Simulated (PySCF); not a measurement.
**GaHF (SMILES [F][GaH]) at UCCSD/pc-0**

What is the energy change on altering one bond length of GaHF at UCCSD/pc-0? Input form: a Python script.

The calculation is run with PySCF 2.14.0.

4 further runs of the same task are left out: 1 that didn't finish, 3 set aside as unsound or not needed.

## Step 1: The molecule

GaHF: 3 atoms, total charge 0, spin state doublet. SMILES: `[F][GaH]`. Geometry: relaxed at PBE0-D4/def2-TZVP.

Bond lengths: F1–Ga2 1.767 Å, Ga2–H3 1.610 Å. Angles: F1–Ga2–H3 114.1°.

## Step 2: The energy at UCCSD/pc-0

Contents of input.py:

```python
from pyscf import gto, cc

molecule = gto.M(
    atom=[
    ('F', (-1.252000, 0.451400, -0.644800)),
    ('Ga', (0.292400, 0.469800, 0.214100)),
    ('H', (0.948600, -0.985900, 0.417400)),
],
    charge=0,
    spin=1,
    max_memory=1860,
    symmetry=True,
    basis='pc-0',
    verbose=4,
)

mf = molecule.UHF()
mf.max_cycle = 100
mf.kernel()
if not mf.converged:
    mf = mf.newton().run(mf.mo_coeff, mf.mo_occ)

mycc = cc.CCSD(mf, frozen=10)
mycc.kernel()
etot = mycc.e_tot
print('E(%s) = %.9f' % ('CCSD', etot))
mf.analyze()
```

Command:

```bash
OMP_NUM_THREADS=1 python input.py
```

The log of the run:

```text
PySCF version 2.14.0

[INPUT] num. atoms = 3
[INPUT] num. electrons = 41
[INPUT] charge = 0
[INPUT] spin (= nelec alpha-beta = 2S) = 1
[INPUT] symmetry True subgroup None
[INPUT] Mole.unit = angstrom
[INPUT] Symbol           X                Y                Z      unit          X                Y                Z       unit  Magmom
[INPUT]  1 F     -1.252000000000   0.451400000000  -0.644800000000 AA   -2.365937107955   0.853022372629  -1.218495405120 Bohr   0.0
[INPUT]  2 Ga     0.292400000000   0.469800000000   0.214100000000 AA    0.552555918823   0.887793333321   0.404590363269 Bohr   0.0
[INPUT]  3 H      0.948600000000  -0.985900000000   0.417400000000 AA    1.792594201762  -1.863080986209   0.788771684393 Bohr   0.0

nuclear repulsion = 95.4131372771921
point group symmetry = Cs
symmetry origin: [-0.05784406  0.81306619  0.05767352]
symmetry axis x: [0.00750508 0.99346535 0.11388708]
symmetry axis y: [ 0.87563992 -0.06152905  0.47902913]
symmetry axis z: [-0.48290621 -0.09612892  0.8703797 ]
num. orbitals of irrep A' = 25
num. orbitals of irrep A" = 8
number of shells = 6
number of NR pGTOs = 66
number of NR cGTOs = 33
basis = pc-0
ecp = {}

******** <class 'pyscf.scf.uhf_symm.SymAdaptedUHF'> ********
method = SymAdaptedUHF
initial guess = minao
damping factor = 0
level_shift factor = 0
DIIS = <class 'pyscf.scf.diis.CDIIS'>
diis_start_cycle = 1
diis_space = 8
diis_damp = 0
SCF conv_tol = 1e-09
SCF conv_tol_grad = None
SCF max_cycles = 100
direct_scf = True
direct_scf_tol = 1e-13
number electrons alpha = 21  beta = 20
Freeze 0 electrons in irreps []
    41 free electrons in irreps A' A"
Set gradient conv threshold to 3.16228e-05
init E= -2018.0660011054
alpha HOMO (A') = -0.13220345958345  LUMO (A") = 0.0333517805013726
beta  HOMO (A') = -0.480066980082424  LUMO (A') = -0.13220345958345

WARN: alpha-A' HOMO -0.13220345958345 > system LUMO -0.13220345958345

WARN: beta-A' LUMO -0.13220345958345 < system HOMO -0.13220345958345

cycle= 1 E= -2021.34089475099  delta_E= -3.27  |g|= 0.383  |ddm|= 1.19e+03
alpha HOMO (A') = -0.297826448572031  LUMO (A") = 0.0586759912142361
beta  HOMO (A') = -0.382781530146901  LUMO (A') = 0.0150477556482815
  HOMO = -0.297826448572  LUMO = 0.0150477556483  gap/eV = 8.51374
cycle= 2 E= -2021.38685928301  delta_E= -0.046  |g|= 0.231  |ddm|= 0.52
alpha HOMO (A') = -0.318625630934238  LUMO (A") = 0.0561268240942105
beta  HOMO (A') = -0.450072196465081  LUMO (A') = 0.0217254755751646
  HOMO = -0.318625630934  LUMO = 0.0217254755752  gap/eV = 9.26143
cycle= 3 E= -2021.40278102456  delta_E= -0.0159  |g|= 0.0223  |ddm|= 0.157
alpha HOMO (A') = -0.323834831828044  LUMO (A") = 0.0558312022348835
beta  HOMO (A') = -0.451816391429081  LUMO (A') = 0.0288870287550282
  HOMO = -0.323834831828  LUMO = 0.028887028755  gap/eV = 9.59805
cycle= 4 E= -2021.40388446814  delta_E= -0.0011  |g|= 0.00817  |ddm|= 0.0994
alpha HOMO (A') = -0.325288284980101  LUMO (A") = 0.055362959839413
beta  HOMO (A') = -0.45309258850282  LUMO (A') = 0.0304924260258492
  HOMO = -0.32528828498  LUMO = 0.0304924260258  gap/eV = 9.68129
cycle= 5 E= -2021.40409590501  delta_E= -0.000211  |g|= 0.00311  |ddm|= 0.0543
alpha HOMO (A') = -0.325214261152673  LUMO (A") = 0.0550774144445301
beta  HOMO (A') = -0.453738131906357  LUMO (A') = 0.0304242819473977
  HOMO = -0.325214261153  LUMO = 0.0304242819474  gap/eV = 9.67742
cycle= 6 E= -2021.40413268727  delta_E= -3.68e-05  |g|= 0.00155  |ddm|= 0.0198
alpha HOMO (A') = -0.325118464197795  LUMO (A") = 0.0547609021840847
beta  HOMO (A') = -0.454383266287591  LUMO (A') = 0.0303228403601574
  HOMO = -0.325118464198  LUMO = 0.0303228403602  gap/eV = 9.67205
cycle= 7 E= -2021.4041426679  delta_E= -9.98e-06  |g|= 0.000542  |ddm|= 0.0108
alpha HOMO (A') = -0.325051396388913  LUMO (A") = 0.0546053042316395
beta  HOMO (A') = -0.454627870907665  LUMO (A') = 0.0302050646003174
  HOMO = -0.325051396389  LUMO = 0.0302050646003  gap/eV = 9.66702
cycle= 8 E= -2021.40414382858  delta_E= -1.16e-06  |g|= 0.000154  |ddm|= 0.00386
alpha HOMO (A') = -0.325064372262245  LUMO (A") = 0.0545748810196542
beta  HOMO (A') = -0.454667042051218  LUMO (A') = 0.0301915589501134
  HOMO = -0.325064372262  LUMO = 0.0301915589501  gap/eV = 9.66701
cycle= 9 E= -2021.40414389109  delta_E= -6.25e-08  |g|= 4.31e-05  |ddm|= 0.000819
alpha HOMO (A') = -0.325067142589702  LUMO (A") = 0.0545750442399688
beta  HOMO (A') = -0.45466556921766  LUMO (A') = 0.030196342001469
  HOMO = -0.32506714259  LUMO = 0.0301963420015  gap/eV = 9.66721
cycle= 10 E= -2021.40414389496  delta_E= -3.88e-09  |g|= 1.37e-05  |ddm|= 0.000185
alpha HOMO (A') = -0.32506600978079  LUMO (A") = 0.0545758889977659
beta  HOMO (A') = -0.454661548518873  LUMO (A') = 0.0301954211670816
  HOMO = -0.325066009781  LUMO = 0.0301954211671  gap/eV = 9.66716
cycle= 11 E= -2021.40414389538  delta_E= -4.21e-10  |g|= 5e-06  |ddm|= 4.68e-05
alpha HOMO (A') = -0.325065805139279  LUMO (A") = 0.0545759411721347
beta  HOMO (A') = -0.454660884044484  LUMO (A') = 0.0301952351980936
  HOMO = -0.325065805139  LUMO = 0.0301952351981  gap/eV = 9.66715
Extra cycle  E= -2021.40414389542  delta_E= -3.82e-11  |g|= 3.01e-06  |ddm|= 1.03e-05
converged SCF energy = -2021.40414389542  <S^2> = 0.76179704  2S+1 = 2.0117625

******** <class 'pyscf.cc.uccsd.UCCSD'> ********
CC2 = 0
CCSD nocc = (np.int64(11), np.int64(10)), nmo = (23, 23)
frozen orbitals 10
max_cycle = 50
direct = 0
conv_tol = 1e-07
conv_tol_normt = 1e-06
diis_space = 6
diis_start_cycle = 0
diis_start_energy_diff = 1e+09
Init t2, MP2 energy = -0.126917127145241
Init E_corr(UCCSD) = -0.126917127154673
cycle = 1  E_corr(UCCSD) = -0.12799674405146  dE = -0.0010796169  norm(t1,t2) = 0.0741282
cycle = 2  E_corr(UCCSD) = -0.133381512713405  dE = -0.00538476866  norm(t1,t2) = 0.0263626
cycle = 3  E_corr(UCCSD) = -0.133544645314489  dE = -0.000163132601  norm(t1,t2) = 0.0183413
cycle = 4  E_corr(UCCSD) = -0.13512354541548  dE = -0.0015789001  norm(t1,t2) = 0.00851647
cycle = 5  E_corr(UCCSD) = -0.135038292971937  dE = 8.52524435e-05  norm(t1,t2) = 0.00162823
cycle = 6  E_corr(UCCSD) = -0.135020542201787  dE = 1.77507702e-05  norm(t1,t2) = 0.000614258
cycle = 7  E_corr(UCCSD) = -0.135034127264988  dE = -1.35850632e-05  norm(t1,t2) = 0.000266487
cycle = 8  E_corr(UCCSD) = -0.135035683371988  dE = -1.556107e-06  norm(t1,t2) = 9.75449e-05
cycle = 9  E_corr(UCCSD) = -0.135034609501403  dE = 1.07387059e-06  norm(t1,t2) = 4.48313e-05
cycle = 10  E_corr(UCCSD) = -0.135033929436752  dE = 6.80064651e-07  norm(t1,t2) = 1.73571e-05
cycle = 11  E_corr(UCCSD) = -0.135034083672902  dE = -1.5423615e-07  norm(t1,t2) = 4.62565e-06
cycle = 12  E_corr(UCCSD) = -0.135034075319285  dE = 8.35361719e-09  norm(t1,t2) = 1.70869e-06
cycle = 13  E_corr(UCCSD) = -0.135034098404385  dE = -2.30851001e-08  norm(t1,t2) = 7.44914e-07
UCCSD converged
E(UCCSD) = -2021.539177993827  E_corr = -0.1350340984043847
E(CCSD) = -2021.539177994
**** SCF Summaries ****
Total Energy =                       -2021.404143895422294
Nuclear Repulsion Energy =              95.413137277192078
One-electron Energy =                -3011.242372052166047
Two-electron Energy =                  894.425090879551362
Two-electron Coulomb Energy =          978.310083950052331
DFT Exchange-Correlation Energy =      -83.884993070500968
HOMO-LUMO gap [eV] =                     9.667145306487036
Wave-function symmetry = A'
alpha occupancy for each irrep:     A'   A"
                                    16    5
beta  occupancy for each irrep:     A'   A"
                                    15    5
**** MO energy ****
alpha MO #1 (A' #1), energy= -378.801965642542 occ= 1
alpha MO #2 (A' #2), energy= -48.0375954258664 occ= 1
alpha MO #3 (A" #1), energy= -42.5972699999073 occ= 1
alpha MO #4 (A' #3), energy= -42.5968984603195 occ= 1
alpha MO #5 (A' #4), energy= -42.595399799956 occ= 1
alpha MO #6 (A' #5), energy= -26.2023064219586 occ= 1
alpha MO #7 (A' #6), energy= -6.46693913277022 occ= 1
alpha MO #8 (A" #2), energy= -4.5877583963197 occ= 1
alpha MO #9 (A' #7), energy= -4.58688511117644 occ= 1
alpha MO #10 (A' #8), energy= -4.58348910695286 occ= 1
alpha MO #11 (A' #9), energy= -1.46269730104227 occ= 1
alpha MO #12 (A' #10), energy= -1.2772770086634 occ= 1
alpha MO #13 (A" #3), energy= -1.27590673838554 occ= 1
alpha MO #14 (A" #4), energy= -1.27395422997381 occ= 1
alpha MO #15 (A' #11), energy= -1.27188515740249 occ= 1
alpha MO #16 (A' #12), energy= -1.26237526570216 occ= 1
alpha MO #17 (A' #13), energy= -0.63404273733943 occ= 1
alpha MO #18 (A' #14), energy= -0.561281297082207 occ= 1
alpha MO #19 (A" #5), energy= -0.540668346535374 occ= 1
alpha MO #20 (A' #15), energy= -0.511447070948871 occ= 1
alpha MO #21 (A' #16), energy= -0.325065805139279 occ= 1
alpha MO #22 (A" #6), energy= 0.0545759411721347 occ= 0
alpha MO #23 (A' #17), energy= 0.21039595778575 occ= 0
alpha MO #24 (A' #18), energy= 0.236070284482018 occ= 0
alpha MO #25 (A' #19), energy= 0.801885478723291 occ= 0
alpha MO #26 (A" #7), energy= 2.22546356705284 occ= 0
alpha MO #27 (A' #20), energy= 2.23257008874267 occ= 0
alpha MO #28 (A' #21), energy= 2.2588711251829 occ= 0
alpha MO #29 (A" #8), energy= 5.42952469030681 occ= 0
alpha MO #30 (A' #22), energy= 5.44807414247631 occ= 0
alpha MO #31 (A' #23), energy= 5.50498986838354 occ= 0
alpha MO #32 (A' #24), energy= 104.016919489648 occ= 0
alpha MO #33 (A' #25), energy= 829.555754747752 occ= 0
beta  MO #1 (A' #1), energy= -378.800007365265 occ= 1
beta  MO #2 (A' #2), energy= -48.0349861491372 occ= 1
beta  MO #3 (A" #1), energy= -42.5962078502588 occ= 1
beta  MO #4 (A' #3), energy= -42.5941720635024 occ= 1
beta  MO #5 (A' #4), energy= -42.5941340407234 occ= 1
beta  MO #6 (A' #5), energy= -26.1986091832368 occ= 1
beta  MO #7 (A' #6), energy= -6.45962855516643 occ= 1
beta  MO #8 (A" #2), energy= -4.58379535747915 occ= 1
beta  MO #9 (A' #7), energy= -4.58220637312597 occ= 1
beta  MO #10 (A' #8), energy= -4.57902129485071 occ= 1
beta  MO #11 (A' #9), energy= -1.45167748167426 occ= 1
beta  MO #12 (A' #10), energy= -1.27200447417078 occ= 1
beta  MO #13 (A" #3), energy= -1.2715586558336 occ= 1
beta  MO #14 (A" #4), energy= -1.27035967407386 occ= 1
beta  MO #15 (A' #11), energy= -1.26669322898143 occ= 1
beta  MO #16 (A' #12), energy= -1.25771422646315 occ= 1
beta  MO #17 (A' #13), energy= -0.598242956269056 occ= 1
beta  MO #18 (A" #5), energy= -0.539607600929095 occ= 1
beta  MO #19 (A' #14), energy= -0.533803707101161 occ= 1
beta  MO #20 (A' #15), energy= -0.454660884044484 occ= 1
beta  MO #21 (A' #16), energy= 0.0301952351980936 occ= 0
beta  MO #22 (A" #6), energy= 0.0828825405844169 occ= 0
beta  MO #23 (A' #17), energy= 0.245295160314342 occ= 0
beta  MO #24 (A' #18), energy= 0.27520334146445 occ= 0
beta  MO #25 (A' #19), energy= 0.860043241927996 occ= 0
beta  MO #26 (A" #7), energy= 2.22674550081959 occ= 0
beta  MO #27 (A' #20), energy= 2.24909921875331 occ= 0
beta  MO #28 (A' #21), energy= 2.2665917856194 occ= 0
beta  MO #29 (A" #8), energy= 5.43701215563979 occ= 0
beta  MO #30 (A' #22), energy= 5.46274377368959 occ= 0
beta  MO #31 (A' #23), energy= 5.51121525729405 occ= 0
beta  MO #32 (A' #24), energy= 104.019199572094 occ= 0
beta  MO #33 (A' #25), energy= 829.558695371685 occ= 0
 ** Mulliken pop alpha/beta on meta-lowdin orthogonal AOs **
 ** Mulliken pop       alpha | beta **
pop of  0 F 1s        0.99998 | 0.99998
pop of  0 F 2s        0.90592 | 0.90431
pop of  0 F 3s        0.00012 | 0.00012
pop of  0 F 2px       0.92320 | 0.89886
pop of  0 F 2py       0.97801 | 0.95595
pop of  0 F 2pz       0.94312 | 0.93467
pop of  0 F 3px       0.00193 | 0.00203
pop of  0 F 3py       0.00155 | 0.00135
pop of  0 F 3pz       0.00147 | 0.00152
pop of  1 Ga 1s        0.99949 | 0.99949
pop of  1 Ga 2s        0.99946 | 0.99944
pop of  1 Ga 3s        0.99941 | 0.99816
pop of  1 Ga 4s        0.78891 | 0.48569
pop of  1 Ga 5s        0.00128 | 0.00128
pop of  1 Ga 2px       0.99998 | 0.99998
pop of  1 Ga 2py       0.99998 | 0.99998
pop of  1 Ga 2pz       0.99998 | 0.99998
pop of  1 Ga 3px       0.99993 | 0.99994
pop of  1 Ga 3py       0.99993 | 0.99993
pop of  1 Ga 3pz       0.99994 | 0.99994
pop of  1 Ga 4px       0.18345 | 0.16773
pop of  1 Ga 4py       0.51914 | 0.14035
pop of  1 Ga 4pz       0.10119 | 0.07268
pop of  1 Ga 5px       0.00017 | 0.00013
pop of  1 Ga 5py       0.00076 | 0.00016
pop of  1 Ga 5pz       0.00016 | 0.00011
pop of  1 Ga 3dxy      0.99976 | 0.99960
pop of  1 Ga 3dyz      0.99998 | 0.99995
pop of  1 Ga 3dz^2     0.99971 | 0.99963
pop of  1 Ga 3dxz      0.99939 | 0.99931
pop of  1 Ga 3dx2-y2    0.99925 | 0.99946
pop of  2 H 1s        0.65067 | 0.43717
pop of  2 H 2s        0.00277 | 0.00114
In total            21.00000 | 20.00000
 ** Mulliken atomic charges   ( Nelec_alpha | Nelec_beta ) **
charge of  0F =     -0.45408  (     4.75530      4.69878 )
charge of  1Ga =      0.54583  (    15.59126     14.86291 )
charge of  2H =     -0.09175  (     0.65344      0.43831 )
Dipole moment(X, Y, Z, Debye):  2.37459,  1.01536,  1.42962
```

Wall time 1.2 s (1 thread of Arm Neoverse V2, shared host); peak memory 0.13 GiB.

(Part 1 of 2 ends here.)
